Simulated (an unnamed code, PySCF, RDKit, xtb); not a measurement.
# GeSi2NH7: which of the isomers drawn lies lowest?

Which of a sample of isomers of GeSi2NH7 is the most stable in the gas at 298.15 K, and what are its properties? The sample is small against all isomers, and the most stable one of this formula need not be in it.

The funnel: GFN2-xTB relaxations, single points with a density functional, relaxations at PBE0-D4/def2-SVP, harmonic vibrations (at GFN2-xTB), and a last energy at a higher level. All values are calculated.

### Step 1. Candidates

Isomers were drawn by moving bonds and hydrogen atoms under normal valences; this is a sample, not all of them. O–O, O–halogen and N–halogen bonds and N–N–N chains are not drawn. That gives 8 candidates.

```
label                  SMILES     spin
 c039      [SiH3]N[SiH2][GeH]  singlet
 c119    [SiH3][NH][Ge][SiH3]  singlet
 c376       N[SiH2][Ge][SiH3]  singlet
 c539  [SiH3][N]([SiH3])[GeH]  singlet
 c575   [SiH3][SiH2][NH][GeH]  singlet
 c664      N[SiH2][SiH2][GeH]  singlet
 c960    N[Si@H]([SiH3])[GeH]  singlet
 c993   [NH2][Ge][SiH2][SiH3]  singlet
```

Candidates are built by distance geometry, with a force field where one applies, in up to four conformers (letters a to d).

### Step 2. First filter: tight binding

All 19 starts are relaxed the same way. One of them, c664b (drawn by moving bonds, embedded by distance geometry and UFF), in full:

Input file start.xyz:

```xyz
11
c664b
Ge    -2.210132     0.206175    -3.369651
N     -2.465427     0.687426     0.687234
Si    -0.768164     0.872232    -0.020483
Si    -0.946412     1.642304    -2.086740
H     -2.352143     0.367667     1.658641
H     -2.847926     1.670196     0.715640
H     -0.172259    -0.437389    -0.062458
H     -0.019449     1.756590     0.805014
H      0.412826     1.767602    -2.655037
H     -1.566175     3.013826    -2.008988
H     -1.579918    -1.148373    -3.336705
```

The run is started by

```
$ xtb start.xyz --gfn 2 --opt
```

The program printed, shortened:

```text
* xtb version 6.7.1
[...]
          :  # basis functions                  41          :
[...]
          :  # electrons                        24          :
[...]
          :  Hamiltonian                  GFN2-xTB          :
[...]
          :  net charge                          0          :
          :  unpaired electrons                  0          :
[...]
   *** convergence criteria satisfied after 18 iterations ***
[...]
   *** GEOMETRY OPTIMIZATION CONVERGED AFTER 37 ITERATIONS ***
[...]
   *** convergence criteria satisfied after 3 iterations ***
[...]
         ::                     SUMMARY                     ::
         :::::::::::::::::::::::::::::::::::::::::::::::::::::
         :: total energy             -11.869474009053 Eh    ::
         :: gradient norm              0.000726436831 Eh/a0 ::
         :: HOMO-LUMO gap              2.640355562432 eV    ::
         ::.................................................::
         :: SCC energy               -11.958269009948 Eh    ::
         :: -> isotropic ES            0.021190298311 Eh    ::
         :: -> anisotropic ES          0.002135587902 Eh    ::
         :: -> anisotropic XC         -0.001202426791 Eh    ::
         :: -> dispersion             -0.009334660712 Eh    ::
         :: repulsion energy           0.088795000895 Eh    ::
         :: add. restraining           0.000000000000 Eh    ::
         :: total charge               0.000000000000 e     ::
         :::::::::::::::::::::::::::::::::::::::::::::::::::::
[...]
        12        2.0000           -0.3189887              -8.6801 (HOMO)
        13                         -0.2219574              -6.0398 (LUMO)
[...]
     #   Z          covCN         q      C6AA      α(0)
     1  32          2.431     0.119   226.149    29.815
     2   7          3.133    -0.418    30.867     8.252
     3  14          3.644     0.407    99.907    19.167
     4  14          3.668     0.296   102.576    19.409
     5   1          0.860     0.149     1.407     1.858
     6   1          0.860     0.138     1.488     1.911
     7   1          0.917    -0.113     6.050     3.847
     8   1          0.915    -0.117     6.202     3.895
     9   1          0.915    -0.118     6.240     3.907
    10   1          0.912    -0.143     7.338     4.237
    11   1          0.879    -0.199    10.764     5.136
[...]
     #   Z sym  total        # sym  WBO       # sym  WBO       # sym  WBO
 ---------------------------------------------------------------------------
     1  32      2.523 --    11      0.925     4      0.893     2      0.515
     2   7      3.293 --     6      0.979     5      0.975     3      0.772
                             1      0.515
     3  14      3.542 --     7      0.896     8      0.889     4      0.866
                             2      0.772
     4  14      3.602 --     1      0.893     9      0.871    10      0.867
                             3      0.866
     5   1      0.978 --     2      0.975
     6   1      0.981 --     2      0.979
     7   1      0.987 --     3      0.896
     8   1      0.986 --     3      0.889
     9   1      0.986 --     4      0.871
    10   1      0.980 --     4      0.867
[...]
molecular dipole:
                 x           y           z       tot (Debye)
 q only:       -0.181       0.415       0.314
   full:       -0.452       0.073       0.845       2.442
molecular quadrupole (traceless):
[...]
          | TOTAL ENERGY              -11.869474009053 Eh   |
          | GRADIENT NORM               0.000726436831 Eh/α |
          | HOMO-LUMO GAP               2.640355562432 eV   |
           -------------------------------------------------
[...]
```

### Step 3. The minima found

19 of the 19 relaxations converged; 3 ended on a minimum already found. 16 distinct structures remain:

```
label  start                SMILES after     spin  energy (kcal/mol)           note
c539b  drawn      [SiH3][N]([SiH3])[GeH]  singlet                0.0               
c119a  drawn        [SiH3][NH][Ge][SiH3]  singlet               19.0               
c039b  drawn          [SiH3]N[SiH2][GeH]  singlet               21.2               
c039a  drawn          [SiH3]N[SiH2][GeH]  singlet               23.7               
c575a  drawn       [SiH3][SiH2][NH][GeH]  singlet               24.4               
c575b  drawn       [SiH3][SiH2][NH][GeH]  singlet               24.6               
c664b  drawn  [NH2]1[SiH2][SiH2][GeH]1 ‡  singlet               43.5  bonds changed
c993b  drawn       [NH2][Ge][SiH2][SiH3]  singlet               44.9               
c993a  drawn       [NH2][Ge][SiH2][SiH3]  singlet               45.0               
c993c  drawn       [NH2][Ge][SiH2][SiH3]  singlet               45.8               
c376b  drawn           N[SiH2][Ge][SiH3]  singlet               46.2               
c376c  drawn           N[SiH2][Ge][SiH3]  singlet               46.2               
c376a  drawn           N[SiH2][Ge][SiH3]  singlet               48.1               
c664a  drawn          N[SiH2][SiH2][GeH]  singlet               51.9               
c960a  drawn        N[Si@H]([SiH3])[GeH]  singlet               54.1               
c664c  drawn          N[SiH2][SiH2][GeH]  singlet               54.9
```

‡ marks the bonded skeleton alone, with all bonds drawn single: no Lewis structure was assigned that passes a check against the bond lengths.

### Step 4. Screening with a density functional

A choice of the minima (the low ones first, few conformers of a pattern, up to a cap) and the lowest that fell apart get a single point at r2SCAN-D4/def2-SVP on the tight-binding geometry, and one at HF/STO-3G for comparison. The lowest singlets are also tried as triplets at the same geometry (label ending in t). The first, c539b:

Input file input.yaml:

```yaml
crystal:
  periodic: [false, false, false]
  atoms:
    - {symbol: Ge, position_ang: [-2.463806, -1.382606, 1.060158]}
    - {symbol: "N", position_ang: [-2.051787, 0.008088, -0.079032]}
    - {symbol: Si, position_ang: [-2.751641, 1.609043, -0.062874]}
    - {symbol: Si, position_ang: [-0.919618, -0.378759, -1.348447]}
    - {symbol: H, position_ang: [-1.696231, 2.563365, -0.417893]}
    - {symbol: H, position_ang: [-3.250251, 1.864534, 1.284024]}
    - {symbol: H, position_ang: [-3.824952, 1.651610, -1.063224]}
    - {symbol: H, position_ang: [-1.582816, -0.256110, -2.651408]}
    - {symbol: H, position_ang: [-0.488390, -1.763779, -1.115675]}
    - {symbol: H, position_ang: [0.219633, 0.539214, -1.267952]}
    - {symbol: H, position_ang: [-3.551260, -0.515331, 1.966173]}
basis:
  gaussian:
    orbitals: def2-SVP
output:
  orbitals: {seedname: orbitals}
scf:
  lower_state_search: off
hamiltonian:
  xc: {name: r2SCAN}
  dispersion: d4
```

The run is started by

```
$ dft run input.yaml --threads 2 --pin off --max-ram 5220MiB --events-out events.jsonl --progress --plain --runs-dir runs
```

The program printed, shortened:

```text
Warning: RAYON_NUM_THREADS=2 ignored (pool sized by the plan → 2); use --threads N
Functional definition: r2SCAN
  name "r2SCAN"
[...]
1321 factors; their error is unknown
[...]
mean field -73862.03346819 eV, -2714.3796644713 hartree, gradient 7.5e-6 eV, S^2 0.000000; 0 other end points of the search recorded, 0 dependent functions left out
reference -73862.03347956 eV, -2714.3796648892 hartree; 37, 37 occupied and 80, 80 virtual orbitals, 1321 factors
Total energy: -73862.11029431 eV, -2714.3824877795 hartree
Checks for a lower state left out: stability, starts, cluster_reference, orbital_swaps, neighbouring_geometries, increment
```

Run time: 2.2 s. Hardware: 2 threads of Arm Neoverse V2, shared host; peak memory 0.15 GiB.

Relative energies in kcal/mol, each column from its lowest structure that stays in one piece:

```
 label                  SMILES     spin  GFN2-xTB  HF/STO-3G  r2SCAN-D4/def2-SVP
 c539b  [SiH3][N]([SiH3])[GeH]  singlet       0.0        2.1                 0.0
 c119a    [SiH3][NH][Ge][SiH3]  singlet      19.0        0.0                 5.9
 c575a   [SiH3][SiH2][NH][GeH]  singlet      24.4        2.9                 9.1
 c575b   [SiH3][SiH2][NH][GeH]  singlet      24.6        5.2                 9.3
 c039b      [SiH3]N[SiH2][GeH]  singlet      21.2       28.2                16.0
 c039a      [SiH3]N[SiH2][GeH]  singlet      23.7       25.2                18.2
c119at    [SiH3][NH][Ge][SiH3]  triplet         –          –                47.7
c539bt  [SiH3][N]([SiH3])[GeH]  triplet         –          –                48.4
c575at   [SiH3][SiH2][NH][GeH]  triplet         –          –                62.1
```

### Step 5. Relaxing the best candidates

4 candidates are relaxed at PBE0-D4/def2-SVP (chosen among the lowest in one piece). The first, c539b:

input.yaml: that of step 4 with these lines changed.

```diff
@@ -1 +1,3 @@
+basis:
+  gaussian: {orbitals: def2-SVP}
 crystal:
@@ -14,11 +16,4 @@
     - {symbol: H, position_ang: [-3.551260, -0.515331, 1.966173]}
-basis:
-  gaussian:
-    orbitals: def2-SVP
-output:
-  orbitals: {seedname: orbitals}
-scf:
-  lower_state_search: off
-hamiltonian:
-  xc: {name: r2SCAN}
-  dispersion: d4
+relax: {f_tol: 0.006}
+scf: {lower_state_search: off}
+hamiltonian: {xc: pbe0, dispersion: d4}
```

The run is started by

```
$ dft run input.yaml --threads 2 --pin off --max-ram 5220MiB --events-out events.jsonl --progress --plain --runs-dir runs
```

The program printed, shortened:

```text
Warning: RAYON_NUM_THREADS=2 ignored (pool sized by the plan → 2); use --threads N
[...]
Functional definition: PBE0
  name "PBE0"
[...]
1224 factors; integrals over basis functions are off by at most 5.2e-4 eV
[...]
mean field -73848.82101814 eV, -2713.8941158879 hartree, gradient 4.1e-6 eV, S^2 0.000000; 0 other end points of the search recorded, 0 dependent functions left out
[...]
reference -73848.82104867 eV, -2713.8941170097 hartree; 37, 37 occupied and 80, 80 virtual orbitals, 1224 factors
relax step   1: F+E_penalty+E_count = -73849.10178104 eV  Δ(F+E_penalty+E_count) = +0.000e0 eV  max|allowed force component| = 6.065e-1 eV/Å  Δτ_max = 0.0000 Å  (15 SCF iters, accepted)
[...]
relax step   4: F+E_penalty+E_count = -73849.22288890 eV  Δ(F+E_penalty+E_count) = -7.567e-3 eV  max|allowed force component| = 5.383e-2 eV/Å  Δτ_max = 0.1379 Å  (18 SCF iters, accepted)
[...]
Atom 2 at    -2.793053     1.556446    -0.015844 Å, force     0.000372    -0.000530    -0.000549 eV/Å
Atom 3 at    -0.787833    -0.376487    -1.293088 Å, force     0.000305    -0.000451     0.000345 eV/Å
Atom 4 at    -2.101997     2.449878    -1.000974 Å, force    -0.000273    -0.000027     0.000054 eV/Å
Atom 5 at    -2.602524     2.121497     1.352131 Å, force     0.000106     0.000471    -0.000122 eV/Å
Atom 6 at    -4.249042     1.527735    -0.341843 Å, force    -0.000423     0.000141     0.000280 eV/Å
Atom 7 at    -1.239039    -0.109894    -2.693467 Å, force    -0.000192     0.000213     0.000484 eV/Å
Atom 8 at    -0.400802    -1.812283    -1.157981 Å, force    -0.000294     0.000300    -0.000388 eV/Å
Atom 9 at     0.399446     0.489656    -1.017909 Å, force     0.000189    -0.000040     0.000175 eV/Å
Atom 10 at    -3.789256    -0.439064     1.659907 Å, force    -0.000898     0.000439     0.000503 eV/Å
Dipole moment:     0.009738    -0.000529    -0.009132 e Å
Checks for a lower state left out: stability, starts, cluster_reference, orbital_swaps, neighbouring_geometries, increment
```

Run time: 35 s. Hardware: 2 threads of Arm Neoverse V2, shared host; peak memory 0.26 GiB.

Energy change by step (eV): 0.0000, -0.1062, -0.1135, -0.1211, -0.1226, -0.1335, -0.1396, -0.1384, -0.1467, -0.1518, -0.1536, -0.1561, -0.1567, -0.1567.

After the run. Bond lengths: Ge1–N2 1.856 Å, N2–Si3 1.767 Å, N2–Si4 1.761 Å, Si3–H5 1.499 Å, Si3–H6 1.492 Å, Si3–H7 1.492 Å, Si4–H8 1.495 Å, Si4–H9 1.493 Å, Si4–H10 1.495 Å, Ge1–H11 1.611 Å. Some angles: Ge1–N2–Si3 119.1°, Ge1–N2–Si4 120.3°, Si3–N2–Si4 120.6°, N2–Ge1–H11 92.6°, N2–Si3–H5 108.1°, N2–Si3–H6 111.1°, N2–Si3–H7 111.1°, N2–Si4–H8 111.0°, N2–Si4–H9 107.8°, N2–Si4–H10 111.0°.

### Step 6. The relaxed candidates

```
label     spin  r2SCAN-D4/def2-SVP (kcal/mol)  PBE0-D4/def2-SVP, relaxed (kcal/mol)     time
c539b  singlet                            0.0                                   0.0     35 s
c119a  singlet                            5.9                                   5.9     68 s
c575a  singlet                            9.1                                   7.9  1.7 min
c575b  singlet                            9.3                                   8.7     23 s
```

c539b: Bond lengths: Ge1–N2 1.856 Å, N2–Si3 1.767 Å, N2–Si4 1.761 Å, Si3–H5 1.499 Å, Si3–H6 1.492 Å, Si3–H7 1.492 Å, Si4–H8 1.495 Å, Si4–H9 1.493 Å, Si4–H10 1.495 Å, Ge1–H11 1.611 Å. Some angles: Ge1–N2–Si3 119.1°, Ge1–N2–Si4 120.3°, Si3–N2–Si4 120.6°, N2–Ge1–H11 92.6°, N2–Si3–H5 108.1°, N2–Si3–H6 111.1°, N2–Si3–H7 111.1°, N2–Si4–H8 111.0°, N2–Si4–H9 107.8°, N2–Si4–H10 111.0°.

c119a: Bond lengths: Ge1–N2 1.841 Å, N2–Si3 1.756 Å, Ge1–Si4 2.486 Å, Si3–H5 1.496 Å, Si3–H6 1.491 Å, Si3–H7 1.496 Å, N2–H8 1.019 Å, Si4–H9 1.505 Å, Si4–H10 1.501 Å, Si4–H11 1.501 Å. Some angles: Ge1–N2–Si3 125.4°, N2–Ge1–Si4 94.1°, Ge1–N2–H8 118.7°, Si3–N2–H8 115.9°, N2–Si3–H5 111.3°, N2–Si3–H6 106.8°, N2–Si3–H7 111.3°, Ge1–Si4–H9 112.2°, Ge1–Si4–H10 111.2°, Ge1–Si4–H11 111.2°.

c575a: Bond lengths: Ge1–N2 1.834 Å, N2–Si4 1.763 Å, Si3–Si4 2.348 Å, Si3–H5 1.497 Å, Si3–H6 1.496 Å, Si3–H7 1.497 Å, Si4–H8 1.495 Å, Si4–H9 1.499 Å, N2–H10 1.018 Å, Ge1–H11 1.607 Å. Some angles: Ge1–N2–Si4 127.7°, N2–Si4–Si3 109.9°, Ge1–N2–H10 115.9°, Si4–N2–H10 116.4°, N2–Ge1–H11 92.0°, N2–Si4–H8 110.4°, N2–Si4–H9 108.5°, Si3–Si4–H8 110.4°, Si3–Si4–H9 109.4°, Si4–Si3–H5 111.8°.

c575b: Bond lengths: Ge1–N2 1.840 Å, N2–Si4 1.757 Å, Si3–Si4 2.349 Å, Si3–H5 1.498 Å, Si3–H6 1.496 Å, Si3–H7 1.497 Å, Si4–H8 1.494 Å, Si4–H9 1.499 Å, N2–H10 1.018 Å, Ge1–H11 1.605 Å. Some angles: Ge1–N2–Si4 126.2°, N2–Si4–Si3 110.0°, Ge1–N2–H10 117.7°, Si4–N2–H10 116.1°, N2–Ge1–H11 93.2°, N2–Si4–H8 106.6°, N2–Si4–H9 111.5°, Si3–Si4–H8 110.6°, Si3–Si4–H9 109.3°, Si4–Si3–H5 109.7°.

### Step 7. Are they minima? Harmonic frequencies

The lowest few in one piece go on as finalists. In this search the thermal terms come from GFN2-xTB at its own nearest minimum. The first, c539b:

Input file start.xyz:

```xyz
11
c539b
Ge    -2.715646    -1.412043     0.955069
N     -2.081373    -0.056173    -0.142150
Si    -2.793053     1.556446    -0.015844
Si    -0.787833    -0.376487    -1.293088
H     -2.101997     2.449878    -1.000974
H     -2.602524     2.121497     1.352131
H     -4.249042     1.527735    -0.341843
H     -1.239039    -0.109894    -2.693467
H     -0.400802    -1.812283    -1.157981
H      0.399446     0.489656    -1.017909
H     -3.789256    -0.439064     1.659907
```

The run is started by

```
$ xtb start.xyz --gfn 2 --ohess tight
```

The program printed, shortened:

```text
* xtb version 6.7.1
[...]
          :  # basis functions                  41          :
[...]
          :  # electrons                        24          :
[...]
          :  Hamiltonian                  GFN2-xTB          :
[...]
          :  net charge                          0          :
          :  unpaired electrons                  0          :
[...]
   *** convergence criteria satisfied after 15 iterations ***
[...]
   *** GEOMETRY OPTIMIZATION CONVERGED AFTER 7 ITERATIONS ***
[...]
   *** convergence criteria satisfied after 3 iterations ***
[...]
         ::                     SUMMARY                     ::
         :::::::::::::::::::::::::::::::::::::::::::::::::::::
         :: total energy             -11.938915384977 Eh    ::
         :: gradient norm              0.000075156294 Eh/a0 ::
         :: HOMO-LUMO gap              3.328550429874 eV    ::
         ::.................................................::
         :: SCC energy               -12.027369528754 Eh    ::
         :: -> isotropic ES            0.031208051416 Eh    ::
         :: -> anisotropic ES          0.004439387877 Eh    ::
         :: -> anisotropic XC          0.001712182578 Eh    ::
         :: -> dispersion             -0.010119639138 Eh    ::
         :: repulsion energy           0.088454143777 Eh    ::
         :: add. restraining           0.000000000000 Eh    ::
         :: total charge               0.000000000000 e     ::
         :::::::::::::::::::::::::::::::::::::::::::::::::::::
[...]
        12        2.0000           -0.3689884             -10.0407 (HOMO)
        13                         -0.2466666              -6.7121 (LUMO)
[...]
molecular dipole:
                 x           y           z       tot (Debye)
 q only:        0.317      -0.253      -0.221
   full:        0.358      -0.246      -0.264       1.292
molecular quadrupole (traceless):
[...]
          | TOTAL ENERGY              -11.938915384978 Eh   |
          | TOTAL ENTHALPY            -11.871560321972 Eh   |
          | TOTAL FREE ENERGY         -11.914676844587 Eh   |
          | GRADIENT NORM               0.000075323948 Eh/α |
[...]
```

### Step 8. Thermal terms of the finalists

As xtb prints them, at 298.15 K, with its own treatment of low modes:

```
label                  SMILES     spin  lowest mode (cm⁻¹)  zero-point (kcal/mol)  G − E (kcal/mol)
c539b  [SiH3][N]([SiH3])[GeH]  singlet                  50                   36.3              15.2
c119a    [SiH3][NH][Ge][SiH3]  singlet                 21i                   38.5              17.4
c575a   [SiH3][SiH2][NH][GeH]  singlet                 44i                   37.7              17.0
c575b   [SiH3][SiH2][NH][GeH]  singlet                  26                   37.6              16.2
```

c119a, c575a keep an imaginary mode, a small one that points to a nearly free motion; the harmonic terms are rough for it.

### Step 9. Energies at the top level

Each finalist gets a single point at CCSD(T)/def2-SVP + MP2/def2-TZVPP - MP2/def2-SVP.

c539b, CCSD(T)/def2-SVP:

Input file input.yaml:

```yaml
crystal:
  periodic: [false, false, false]
  atoms:
    - {symbol: Ge, position_ang: [-2.715646, -1.412043, 0.955069]}
    - {symbol: "N", position_ang: [-2.081373, -0.056173, -0.142150]}
    - {symbol: Si, position_ang: [-2.793053, 1.556446, -0.015844]}
    - {symbol: Si, position_ang: [-0.787833, -0.376487, -1.293088]}
    - {symbol: H, position_ang: [-2.101997, 2.449878, -1.000974]}
    - {symbol: H, position_ang: [-2.602524, 2.121497, 1.352131]}
    - {symbol: H, position_ang: [-4.249042, 1.527735, -0.341843]}
    - {symbol: H, position_ang: [-1.239039, -0.109894, -2.693467]}
    - {symbol: H, position_ang: [-0.400802, -1.812283, -1.157981]}
    - {symbol: H, position_ang: [0.399446, 0.489656, -1.017909]}
    - {symbol: H, position_ang: [-3.789256, -0.439064, 1.659907]}
basis:
  gaussian:
    orbitals: def2-SVP
correlation:
  method: ccsd_t
  frozen_orbitals: {H: 0, Si: 5, Ge: 9, "N": 1}
```

The run is started by

```
$ dft run input.yaml --threads 2 --pin off --max-ram 5220MiB --events-out events.jsonl --progress --plain --runs-dir runs
```

The program printed, shortened:

```text
Warning: RAYON_NUM_THREADS=2 ignored (pool sized by the plan → 2); use --threads N
Functional definition: HF
  name "HF"
[...]
1145 factors; integrals over basis functions are off by at most 1.2e-3 eV
[...]
mean field -73778.09607857 eV, -2711.2950222977 hartree, gradient 2.7e-6 eV, S^2 0.000000; 0 other end points of the search recorded, 0 dependent functions left out
20 core orbitals not correlated: weight in the atoms' cores, before any rotation towards them, 1.000 or more for the frozen orbitals, at most 0.000 for the correlated occupied ones
reference -73778.09607857 eV, -2711.2950222977 hartree; 17, 17 occupied and 80, 80 virtual orbitals, 1145 factors
second order -15.96126515 eV of doubles, -0.00000000 eV of singles
cycle   1  -16.57307181 eV  change   -6.1e-1 eV  update   1.2e-1
[...]
cycle  10  -17.35588001 eV  change    2.1e-5 eV  update   1.6e-5
perturbative correction -0.53369761 eV, -0.0196130253 hartree
Total energy: -73795.98565618 eV, -2711.9524521491 hartree
```

Run time: 12 s. Hardware: 2 threads of Arm Neoverse V2, shared host; peak memory 0.54 GiB.

[end of part 1 of 2]
